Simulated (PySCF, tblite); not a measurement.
# C₆H₁₁FGeO₂: geometry, infrared bands and NMR shifts

What infrared bands and NMR shifts should C₆H₁₁FGeO₂ (`[CH3][Ge@@H]1[C@@H](CF)C[C@H]1OC=O`) show?

The runs use tblite 0.8.0 and PySCF 2.14.0, with density-fitted response routines of our own; the level of theory stands in each step. All values are computed, except where a source is named. Atoms are numbered from 0 throughout.

## Step 1: The starting structure

21 atoms, charge 0, multiplicity 1; geometry from: force field or distance geometry start.

Bonds of the start (Å): C0–Ge1 1.92, Ge1–C2 1.93, C2–C3 1.52, C3–F4 1.36, C2–C5 1.51, C5–C6 1.51, C6–O7 1.41, O7–C8 1.39, C8–O9 1.27, C6–Ge1 1.91, C0–H10 1.10, C0–H11 1.11, C0–H12 1.13, Ge1–H13 1.53, C2–H14 1.11, C3–H15 1.12, C3–H16 1.11, C5–H17 1.12, C5–H18 1.10, C6–H19 1.12, C8–H20 1.08.

## Step 2: Optimising the geometry with GFN2-xTB

The job: settings as JSON, then the geometry in Å.

```
{"job": {"kind": "relax", "xc": "GFN2-xTB", "basis": "xTB"}, "charge": 0, "multiplicity": 1}
C     -1.282200    -1.874900     1.264500
Ge    -0.211400    -0.294100     1.053700
C     -0.834500     0.842900    -0.371500
C     -1.760700     1.969900     0.044600
F     -2.123500     2.677400    -1.064100
C      0.601900     1.247800    -0.571400
C      0.968700    -0.215000    -0.451000
O      2.325300    -0.516300    -0.232500
C      3.078300    -1.428700    -0.961600
O      2.585100    -2.094900    -1.924900
H     -1.424200    -2.390500     0.306700
H     -0.886100    -2.559100     2.040500
H     -2.298400    -1.548000     1.647900
H      0.121900     0.527400     2.294800
H     -1.303200     0.301100    -1.225400
H     -1.314800     2.626900     0.834000
H     -2.698500     1.579400     0.502900
H      0.910200     1.830000     0.329100
H      0.815300     1.713900    -1.545400
H      0.614700    -0.844000    -1.308800
H      4.107000    -1.534500    -0.662700
```

Command:

```console
$ OMP_NUM_THREADS=1 python probes_run.py task.json out
```

This one command runs all jobs of the session in turn.

The log of the run:

```text
step      E/eV     max force
  0    -902.23707    5.365
  1    -902.77900    5.660
  2    -903.03357    2.130
  3    -903.14450    0.976
  4    -903.26194    0.552
  5    -903.30487    0.618
  6    -903.36399    0.534
  7    -903.40346    0.466
  8    -903.44772    0.414
  9    -903.47747    0.370
 10    -903.49752    0.271
 11    -903.50980    0.303
 12    -903.52112    0.282
 13    -903.53269    0.289
 14    -903.54376    0.262
 15    -903.55373    0.203
 16    -903.56297    0.258
 17    -903.57242    0.287
 18    -903.58253    0.246
 19    -903.59147    0.231
 20    -903.59756    0.177
 21    -903.60186    0.153
 22    -903.60624    0.191
 23    -903.61140    0.184
 24    -903.61718    0.215
 25    -903.62309    0.199
 26    -903.62881    0.174
 27    -903.63457    0.199
 28    -903.64046    0.171
 29    -903.64601    0.214
 30    -903.65068    0.184
 31    -903.65419    0.146
 32    -903.65687    0.154
 33    -903.65953    0.146
 34    -903.66276    0.188
 35    -903.66666    0.214
 36    -903.67075    0.179
 37    -903.67443    0.140
 38    -903.67751    0.111
 39    -903.68020    0.134
 40    -903.68244    0.113
 41    -903.68408    0.086
 42    -903.68540    0.082
 43    -903.68685    0.100
 44    -903.68859    0.102
 45    -903.69026    0.214
 46    -903.69191    0.096
 47    -903.69346    0.096
 48    -903.69487    0.121
 49    -903.69694    0.115
 50    -903.69953    0.109
 51    -903.70225    0.112
 52    -903.70493    0.103
 53    -903.70787    0.120
 54    -903.71117    0.137
 55    -903.71445    0.120
 56    -903.71719    0.104
 57    -903.71923    0.083
 58    -903.72068    0.091
 59    -903.72170    0.062
 60    -903.72229    0.139
 61    -903.72296    0.060
 62    -903.72351    0.055
 63    -903.72399    0.067
 64    -903.72451    0.069
 65    -903.72505    0.055
 66    -903.72562    0.056
 67    -903.72617    0.053
 68    -903.72663    0.056
 69    -903.72706    0.051
 70    -903.72741    0.040
 71    -903.72770    0.034
 72    -903.72797    0.035
 73    -903.72830    0.042
 74    -903.72875    0.060
 75    -903.72933    0.071
 76    -903.73001    0.064
 77    -903.73073    0.062
 78    -903.73147    0.091
 79    -903.73231    0.100
 80    -903.73336    0.116
 81    -903.73519    0.143
 82    -903.73694    0.116
 83    -903.73871    0.229
 84    -903.74019    0.163
 85    -903.74160    0.482
 86    -903.74398    0.246
 87    -903.74735    0.183
 88    -903.75125    0.350
 89    -903.75521    0.325
 90    -903.75743    0.657
 91    -903.76209    0.546
 92    -903.77156    0.433
 93    -903.78087    0.670
 94    -903.79151    0.200
 95    -903.78808    1.660
 96    -903.80380    0.282
 97    -903.81009    0.262
 98    -903.82394    1.120
 99    -903.83721    0.452
100    -903.85500    0.735
101    -903.87013    0.323
102    -903.86774    1.236
103    -903.89257    0.357
104    -903.90497    0.520
105    -903.92804    1.088
106    -903.94633    0.317
107    -903.95946    0.266
108    -903.97645    0.413
109    -903.98598    0.270
110    -903.99477    0.169
111    -903.99927    0.134
112    -904.00201    0.152
113    -904.00561    0.154
114    -904.00925    0.156
115    -904.01372    0.155
116    -904.01835    0.133
117    -904.02299    0.165
118    -904.02717    0.164
119    -904.03084    0.231
120    -904.03385    0.125
121    -904.03651    0.128
122    -904.03915    0.115
123    -904.04177    0.117
124    -904.04428    0.082
125    -904.04664    0.079
126    -904.04882    0.081
127    -904.05066    0.091
128    -904.05217    0.091
129    -904.05338    0.081
130    -904.05427    0.068
131    -904.05497    0.056
132    -904.05560    0.055
133    -904.05623    0.063
134    -904.05688    0.056
135    -904.05756    0.068
136    -904.05811    0.051
137    -904.05853    0.051
138    -904.05885    0.067
139    -904.05915    0.061
140    -904.05946    0.052
141    -904.05976    0.037
142    -904.06004    0.041
143    -904.06035    0.062
144    -904.06076    0.068
145    -904.06131    0.062
146    -904.06192    0.065
147    -904.06244    0.058
148    -904.06279    0.046
149    -904.06310    0.041
150    -904.06343    0.037
151    -904.06377    0.045
152    -904.06407    0.044
153    -904.06428    0.026
154    -904.06442    0.045
155    -904.06451    0.021
156    -904.06459    0.034
157    -904.06468    0.022
158    -904.06474    0.022
159    -904.06478    0.021
160    -904.06481    0.021
161    -904.06484    0.021
162    -904.06488    0.018
163    -904.06493    0.017
164    -904.06500    0.021
165    -904.06508    0.023
166    -904.06518    0.023
167    -904.06530    0.027
168    -904.06546    0.028
169    -904.06559    0.020
170    -904.06566    0.014
171    -904.06568    0.006
```

Along the way: (not every step is listed)

```
step  energy from step 0 (eV)  largest force (eV/Å)
   0                   0.0000                5.3650
   1                  -0.5419                5.6604
   2                  -0.7965                2.1300
   3                  -0.9074                0.9758
   4                  -1.0249                0.5524
   5                  -1.0678                0.6179
   6                  -1.1269                0.5344
   7                  -1.1664                0.4660
   8                  -1.2106                0.4136
  23                  -1.3743                0.1842
  38                  -1.4404                0.1107
  53                  -1.4708                0.1197
  68                  -1.4896                0.0563
  83                  -1.5016                0.2294
  98                  -1.5869                1.1203
 113                  -1.7685                0.1538
 128                  -1.8151                0.0910
 143                  -1.8233                0.0616
 158                  -1.8277                0.0223
 166                  -1.8281                0.0234
 167                  -1.8282                0.0274
 168                  -1.8284                0.0281
 169                  -1.8285                0.0204
 170                  -1.8286                0.0145
 171                  -1.8286                0.0064
```

Distances of close pairs at the start and the end, largest changes first:

```
  bond  before (Å)  after (Å)  change (Å)
Ge1–C5       2.383      2.557      +0.174
Ge1–C2       1.927      2.038      +0.112
Ge1–C6       1.914      2.022      +0.108
 O7–C8       1.390      1.303      -0.086
 C8–O9       1.271      1.205      -0.065
C0–Ge1       1.921      1.980      +0.060
C0–H12       1.134      1.085      -0.049
 C2–C5       1.506      1.541      +0.035
```

The final coordinates are the input of the step that follows.

## Step 3: Vibrational analysis with GFN2-xTB

The job: settings as JSON, then the geometry in Å.

```
{"job": {"kind": "ir", "xc": "GFN2-xTB", "basis": "xTB"}, "charge": 0, "multiplicity": 1}
C     -1.151944    -2.253721     1.007985
Ge    -0.168959    -0.561758     0.702788
C     -1.009396     0.979831    -0.332484
C     -1.431993     2.243924     0.370682
F     -1.853976     3.198600    -0.534652
C      0.266323     1.103939    -1.188260
C      0.855788    -0.298757    -1.020003
O      2.280946    -0.345160    -0.977553
C      2.783380    -1.113353    -0.052087
O      2.166377    -1.780018     0.740392
H     -1.670679    -2.547442     0.100122
H     -0.445518    -3.029627     1.283541
H     -1.878102    -2.134158     1.805450
H      0.513762    -0.017662     1.943842
H     -1.837648     0.634240    -0.954779
H     -0.603896     2.695331     0.927204
H     -2.277737     2.063749     1.042387
H      0.946969     1.828732    -0.738474
H      0.087902     1.396630    -2.222412
H      0.535905    -0.966964    -1.824515
H      3.883576    -1.079415    -0.079646
```

The log of the run:

```text
mode    cm-1     km/mol
  1      49.5      2.07
  2      77.2      4.40
  3      89.5      1.10
  4      95.9      3.64
  5     115.2      0.20
  6     115.9      0.54
  7     159.0      3.08
  8     164.2     15.31
  9     271.2      8.58
 10     289.3     21.20
 11     308.5     21.32
 12     391.1     17.56
 13     442.9      2.13
 14     454.0     13.22
 15     528.4     31.75
 16     569.0     23.98
 17     595.4    107.07
 18     634.8     35.54
 19     671.8     40.49
 20     770.8    108.87
 21     788.9     30.66
 22     804.0    101.49
 23     880.4     12.40
 24     902.2     13.44
 25     930.5      5.72
 26     964.1     16.63
 27     989.6     82.67
 28    1035.1     11.15
 29    1060.4     16.77
 30    1084.5     10.82
 31    1121.9     28.00
 32    1143.0     26.57
 33    1173.7      8.98
 34    1204.4    124.47
 35    1223.3      3.02
 36    1248.7      6.22
 37    1289.9      4.08
 38    1292.4      2.01
 39    1297.7      5.13
 40    1331.5     19.73
 41    1341.8     13.05
 42    1435.0      1.56
 43    1439.1      2.05
 44    1446.1      0.13
 45    1483.1      3.05
 46    1719.7    394.08
 47    1881.3    403.86
 48    2852.6     76.76
 49    2912.9     33.21
 50    2930.5     24.69
 51    2939.5     33.32
 52    2951.5     42.66
 53    2980.1     49.57
 54    2994.5     45.35
 55    3020.3     10.12
 56    3032.3     14.68
 57    3040.4      9.82
```

The strongest bands and the atoms that carry them (share of the mass-weighted mode):

```csv
cm⁻¹,km/mol,atoms
595,107.1,H13 58 %
771,108.9,"H11 37 %, H12 37 %, C0 16 %"
804,101.5,"H10 40 %, C0 16 %, H11 15 %, H12 14 %"
990,82.7,"C3 43 %, F4 31 %"
1204,124.5,"O7 33 %, C8 21 %, H19 12 %"
1720,394.1,"C8 61 %, O9 36 %"
1881,403.9,H13 98 %
2853,76.8,H20 93 %
```

## Step 4: Shielding tensors: PBE0/pcSseg-1

Same as in step 3 but for these lines:

```diff
@@ -1,2 +1,2 @@
-{"job": {"kind": "ir", "xc": "GFN2-xTB", "basis": "xTB"}, "charge": 0, "multiplicity": 1}
+{"job": {"kind": "nmr", "xc": "PBE0", "basis": "pcSseg-1"}, "charge": 0, "multiplicity": 1}
 C     -1.151944    -2.253721     1.007985
```

With the program's defaults for keys left out, this is: GIAO PBE0/pcSseg-1 NMR shielding, non-relativistic, gas phase.

The log of the run:

```text
coarse grid: 81352 points
cycle   1  E = -2561.2523042423  dE =  7.588e-01  |g| = 1.282e+00  |ddm| = 4.214e+00
cycle   2  E = -2560.9242083972  dE =  3.281e-01  |g| = 1.839e+00  |ddm| = 1.792e+00
cycle   3  E = -2561.4400680993  dE = -5.159e-01  |g| = 3.980e-01  |ddm| = 1.272e+00
cycle   4  E = -2561.4659567208  dE = -2.589e-02  |g| = 1.258e-01  |ddm| = 3.059e-01
cycle   5  E = -2561.4684721877  dE = -2.515e-03  |g| = 3.382e-02  |ddm| = 9.154e-02
cycle   6  E = -2561.4686591353  dE = -1.869e-04  |g| = 7.740e-03  |ddm| = 2.504e-02
cycle   7  E = -2561.4686692121  dE = -1.008e-05  |g| = 1.697e-03  |ddm| = 7.207e-03
cycle   8  E = -2561.4686698661  dE = -6.541e-07  |g| = 4.821e-04  |ddm| = 2.124e-03
final grid: 173400 points
cycle   9  E = -2561.4685924356  dE = -6.364e-08  |g| = 7.008e-04  |ddm| = 3.373e-03
cycle  10  E = -2561.4685922698  dE =  1.658e-07  |g| = 1.145e-03  |ddm| = 1.458e-03
cycle  11  E = -2561.4685925388  dE = -2.691e-07  |g| = 1.768e-04  |ddm| = 8.839e-04
cycle  12  E = -2561.4685925447  dE = -5.908e-09  |g| = 2.404e-05  |ddm| = 1.335e-04
cycle  13  E = -2561.4685925449  dE = -1.287e-10  |g| = 7.112e-06  |ddm| = 2.817e-05
converged SCF energy = -2561.4685925449

GIAO shielding tensors (ppm)
atom      isotropic    diamagn.    paramagn.     s11        s22        s33       span
  0 C      187.247     252.242     -64.995    179.588    185.957    196.197     16.610
  1 Ge    1383.394    2758.409   -1375.015   1259.844   1400.681   1489.657    229.813
  2 C      148.252     253.226    -104.974    117.210    157.668    169.878     52.668
  3 C       96.071     241.770    -145.699     58.031     85.803    144.379     86.348
  4 F      393.200     470.654     -77.454    347.082    384.529    447.989    100.907
  5 C      148.700     251.497    -102.798    129.007    148.832    168.260     39.253
  6 C      114.089     258.514    -144.425     82.176    110.628    149.463     67.287
  7 O       97.784     399.105    -301.322    -71.819    125.710    239.459    311.279
  8 C       17.982     246.889    -228.907    -77.271     54.701     76.515    153.786
  9 O      -91.593     405.237    -496.830   -392.251   -194.325    311.798    704.049
 10 H       31.029      31.509      -0.480     25.799     28.997     38.291     12.493
 11 H       30.669      29.693       0.976     24.828     28.330     38.849     14.021
 12 H       31.199      29.776       1.422     26.028     27.970     39.597     13.569
 13 H       26.861      31.584      -4.723     21.313     22.897     36.373     15.060
 14 H       29.453      33.474      -4.021     26.509     28.311     33.539      7.030
 15 H       27.051      29.694      -2.643     21.800     29.160     30.193      8.392
 16 H       26.885      28.898      -2.013     21.313     28.716     30.624      9.311
 17 H       29.905      33.201      -3.296     26.314     29.226     34.175      7.861
 18 H       28.531      31.290      -2.759     23.796     27.006     34.790     10.994
 19 H       27.680      34.482      -6.802     23.989     28.138     30.914      6.925
 20 H       23.622      25.173      -1.551     18.768     23.184     28.915     10.147
```

It took 2 min on 1 thread of Arm Neoverse N1, shared host; peak memory 1.1 GiB.

The references, computed at this level on geometries of the same kind, shield at (ppm): ¹H TMS 31.72, ¹³C TMS 186.9, ¹⁹F CFCl3 170.9, ¹⁷O H2O 336.1, ⁷³Ge GeMe4 1331. Their shielding less the atom's gives the shift. The references are single molecules in the gas phase, so shifts against H2O, NH3, PH3, H3PO4 or CFCl3 are not on the usual liquid scales and can be off by tens of ppm. Atoms listed in one row are averaged.

```csv
atoms,environment,σ (ppm),δ (ppm)
C8,ester carbonyl carbon,18.0,168.9
C3,sp3 CH2 bonded to F,96.1,90.9
C6,sp3 CH bonded to Ge and O,114.1,72.8
C2,sp3 CH bonded to Ge,148.3,38.7
C5,sp3 CH2 in a ring,148.7,38.2
C0,methyl carbon bonded to Ge,187.2,-0.3
H20,hydrogen on an ester carbonyl carbon,23.62,8.09
H13,"hydrogen on a germanium bonded to 3 C, in a 4-membered ring",26.86,4.86
H16,hydrogen on an sp3 CH2 bonded to F,26.88,4.83
H15,hydrogen on an sp3 CH2 bonded to F,27.05,4.67
H19,hydrogen on an sp3 CH bonded to Ge and O,27.68,4.04
H18,hydrogen on an sp3 CH2 in a ring,28.53,3.19
H14,hydrogen on an sp3 CH bonded to Ge,29.45,2.26
H17,hydrogen on an sp3 CH2 in a ring,29.91,1.81
"H10, H11, H12",hydrogen on a methyl carbon bonded to Ge,30.97,0.75
Ge1,"germanium bonded to 3 C, H, in a 4-membered ring",1383,-52
F4,fluorine on an sp3 carbon,393.2,-222.3
O9,ester carbonyl oxygen,-91.6,427.7
O7,ester alkoxy oxygen,97.8,238.3
```

Charges from the same density, by scheme (e):

```csv
atoms,Mulliken,IAO,Hirshfeld,ESP fit
C0,-0.54,-0.67,-0.20,-0.73
Ge1,0.58,0.75,0.36,0.49
C2,-0.59,-0.37,-0.12,-0.20
C3,0.28,0.05,0.01,0.10
F4,-0.35,-0.34,-0.14,-0.24
C5,-0.08,-0.26,-0.09,-0.42
C6,-0.18,-0.17,-0.04,0.30
O7,-0.40,-0.30,-0.09,-0.46
C8,0.47,0.40,0.18,0.58
O9,-0.44,-0.46,-0.23,-0.53
```

Mayer bond orders: C0–Ge1 1.02, Ge1–C2 0.87, C2–C3 1.03, C3–F4 0.87, C2–C5 0.95, C5–C6 0.98, C6–O7 0.79, O7–C8 1.19, C8–O9 1.85, C6–Ge1 0.89.

Ring of atoms Ge1, C2, C5, C6: NICS(0) -3.4, NICS(1) -2.6, NICS(1)zz 2.8 ppm (means of both faces).

## Step 5: Results

| quantity | value |
| --- | --- |
| strongest single infrared mode (GFN2-xTB) | 1881 cm⁻¹, 404 km/mol |
| zero-point energy (GFN2-xTB) | 98.6 kcal/mol |
| ¹³C shifts against TMS (PBE0/pcSseg-1) | 168.9, 90.9, 72.8, 38.7, 38.2, -0.3 ppm |
| ¹H shifts against TMS (PBE0/pcSseg-1, means over atoms taken as alike) | 8.09, 4.86, 4.83, 4.67, 4.04, 3.19, 2.26, 1.81, 0.75 ppm |
| ⁷³Ge shifts against GeMe4 (PBE0/pcSseg-1) | -52 ppm |
| ¹⁹F shifts against CFCl3 (PBE0/pcSseg-1) | -222.3 ppm |
| ¹⁷O shifts against H2O (PBE0/pcSseg-1) | 427.7, 238.3 ppm |

What this shows: No mode is imaginary among the 57: a minimum at this level. The strongest single mode, at 1881 cm⁻¹, moves mainly H13. GFN2-xTB is a fitted tight-binding method: band positions and strengths are rough. Its intensities can rank the bands wrongly. At PBE0/pcSseg-1: Shielding is most anisotropic at O9 (span 704 ppm, paramagnetic term -497 ppm). Spin-orbit coupling is left out, which matters for shieldings and couplings at and beside the heavy atoms.
